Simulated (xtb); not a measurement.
# GFN1-xTB run of C3H5FO (SMILES O[C@@H]1C[C@@H]1F)

Aim: the electronic atomisation energy of C3H5FO at GFN1-xTB, from 5 runs. 

The calculation is run with xtb 6.7.1.

11 further runs of the same task are left out: 11 set aside as unsound or not needed.

## Step 1: The system as given

C3H5FO: 10 atoms, total charge 0, spin state singlet. SMILES: `O[C@@H]1C[C@@H]1F`. The coordinates come from a GFN2-xTB relaxation. This is one conformer, not always the lowest.

Bond lengths: O1–C2 1.381 Å, C2–C3 1.509 Å, C2–C4 1.500 Å, C3–C4 1.501 Å, C4–F5 1.369 Å, O1–H6 0.966 Å, C2–H7 1.082 Å, C3–H8 1.077 Å, C3–H9 1.080 Å, C4–H10 1.081 Å. Some angles: O1–C2–C3 121.4°, O1–C2–C4 121.0°, C3–C2–C4 59.9°, C2–C3–C4 59.8°, C2–C4–C3 60.4°, C2–C4–F5 116.4°, C3–C4–F5 116.5°, O1–C2–H7 110.0°, C3–C2–H7 118.6°, C4–C2–H7 118.2°.

## Step 2: Energy and gradient at GFN1-xTB

Contents of in.coord:

```
$coord angs
    -1.0733700    -0.4587400    -1.3551100  O
     0.1080000    -0.4345500    -0.6395500  C
     0.1164200    -0.5039300     0.8678100  C
     0.4975100     0.7679700     0.1674300  C
    -0.4134500     1.7891700     0.2176400  F
    -1.6694000     0.2115600    -0.9966800  H
     0.8823100    -0.9573300    -1.1859300  H
     0.8868200    -1.0660800     1.3688600  H
    -0.8395100    -0.5088900     1.3696600  H
     1.5046800     1.1608200     0.1858700  H
$end
```

The run is started by

```sh
$ xtb --gfn 1 --chrg 0 --json --grad -P 1 -- in.coord | tee in.out
```

What it wrote:

```text
* xtb version 6.7.1
[...]
          :  # basis functions                  30          :
[...]
          :  # electrons                        30          :
[...]
          :  Hamiltonian                  GFN1-xTB          :
[...]
          :  net charge                          0          :
          :  unpaired electrons                  0          :
[...]
   *** convergence criteria satisfied after 9 iterations ***
[...]
         ::                     SUMMARY                     ::
         :::::::::::::::::::::::::::::::::::::::::::::::::::::
         :: total energy             -18.847619915401 Eh    ::
         :: gradient norm              0.014370806523 Eh/a0 ::
         :: HOMO-LUMO gap              8.391707185649 eV    ::
         ::.................................................::
         :: SCC energy               -18.996052832035 Eh    ::
         :: -> electrostatic           0.060760634121 Eh    ::
         :: repulsion energy           0.150924532607 Eh    ::
         :: dispersion energy         -0.002491615973 Eh    ::
         :: halogen bond corr.         0.000000000000 Eh    ::
         :: add. restraining           0.000000000000 Eh    ::
         :: total charge              -0.000000000000 e     ::
         :::::::::::::::::::::::::::::::::::::::::::::::::::::
[...]
        15        2.0000           -0.4388960             -11.9430 (HOMO)
        16                         -0.1305064              -3.5513 (LUMO)
[...]
          | TOTAL ENERGY              -18.847619915401 Eh   |
          | GRADIENT NORM               0.014370806523 Eh/α |
          | HOMO-LUMO GAP               8.391707185649 eV   |
           -------------------------------------------------
[...]
```

Standard error:

```text
normal termination of xtb
```

Wall time 0.034 s (1 thread of Intel Xeon Platinum 8375C at 2.90GHz (Ice Lake), shared host).

## Step 3: The C atom: the energy at GFN1-xTB

Contents of struc.xyz:

```xyz
1
C
C      0.00000     0.00000     0.00000
```

Run the same way, it converges to -1.73932 Eh (log not shown).

## Step 4: The F atom: the energy at GFN1-xTB

Contents of .CHRG:

```
0
```

Contents of .UHF:

```
1
```

Contents of struc.xyz:

```xyz
1
start
F      0.000000     0.000000     0.000000
```

The run is started by

```sh
$ xtb struc.xyz --gfn 1 --json > out.txt 2> xtb.err
```

What it wrote:

```text
* xtb version 6.7.1
[...]
          :  # basis functions                   4          :
[...]
          :  # electrons                         7          :
[...]
          :  Hamiltonian                  GFN1-xTB          :
[...]
          :  net charge                          0          :
          :  unpaired electrons                  1          :
[...]
   *** convergence criteria satisfied after 3 iterations ***
[...]
         ::                     SUMMARY                     ::
         :::::::::::::::::::::::::::::::::::::::::::::::::::::
         :: total energy              -4.996944852086 Eh    ::
         :: gradient norm              0.000000000000 Eh/a0 ::
         :: HOMO-LUMO gap              0.000000000000 eV    ::
         ::.................................................::
         :: SCC energy                -4.996944852086 Eh    ::
         :: -> electrostatic           0.000000000000 Eh    ::
         :: repulsion energy           0.000000000000 Eh    ::
         :: dispersion energy          0.000000000000 Eh    ::
         :: halogen bond corr.         0.000000000000 Eh    ::
         :: add. restraining           0.000000000000 Eh    ::
         :: total charge               0.000000000000 e     ::
         :::::::::::::::::::::::::::::::::::::::::::::::::::::
[...]
         4        1.6667           -0.6348231             -17.2744 (HOMO)
      -------------------------------------------------------------
[...]
          | TOTAL ENERGY               -4.996944852086 Eh   |
          | GRADIENT NORM               0.000000000000 Eh/α |
          | HOMO-LUMO GAP              17.274415000000 eV   |
           -------------------------------------------------
[...]
```

Standard error:

```text
normal termination of xtb
```

It took 0.026 s on 1 thread of Intel Xeon Platinum 8375C at 2.90GHz (Ice Lake), shared host.

## Step 5: The H atom: the energy at GFN1-xTB

Contents of struc.xyz:

```xyz
1
H
H      0.000000     0.000000     0.000000
```

Run the same way, it converges to -0.40143 Eh (log not shown).

## Step 6: The O atom: the energy at GFN1-xTB

Contents of in.coord:

```
$coord angs
     0.0000000     0.0000000     0.0000000  O
$end
```

Run the same way, it converges to -4.35084 Eh (log not shown).

## Step 7: What came out

At GFN1-xTB:

```
                           quantity         value
             molecule: total energy  -18.84762 Eh
            molecule: dipole moment        2.02 D
              molecule: HOMO energy     -11.94 eV
              molecule: LUMO energy      -3.55 eV
            molecule: HOMO–LUMO gap       8.39 eV
        molecule: dispersion energy  -6.54 kJ/mol
 molecule: largest force on an atom    0.356 eV/Å
               C atom: total energy   -1.73932 Eh
              C atom: dipole moment        0.00 D
C atom: HOMO energy (partly filled)     -10.05 eV
                C atom: LUMO energy     -10.05 eV
               F atom: total energy   -4.99694 Eh
              F atom: dipole moment        0.00 D
F atom: HOMO energy (partly filled)     -17.27 eV
               H atom: total energy   -0.40143 Eh
              H atom: dipole moment        0.00 D
H atom: HOMO energy (partly filled)     -10.92 eV
               O atom: total energy   -4.35084 Eh
              O atom: dipole moment        0.00 D
O atom: HOMO energy (partly filled)     -17.89 eV
      electronic atomisation energy     61.898 eV
```

**Reading.** The method runs without spin polarisation, so open shells lack the exchange term that lowers high spin: such energies come out too high. The largest force (molecule) is 0.36 eV/Å: the shape isn't a stationary point for this species at this level. Taking the molecule apart into free atoms costs 61.90 eV (1427 kcal/mol), before zero-point energy and without spin-orbit coupling. Tight-binding and semi-empirical models aren't fitted to free atoms, so this value can be far from the true one.
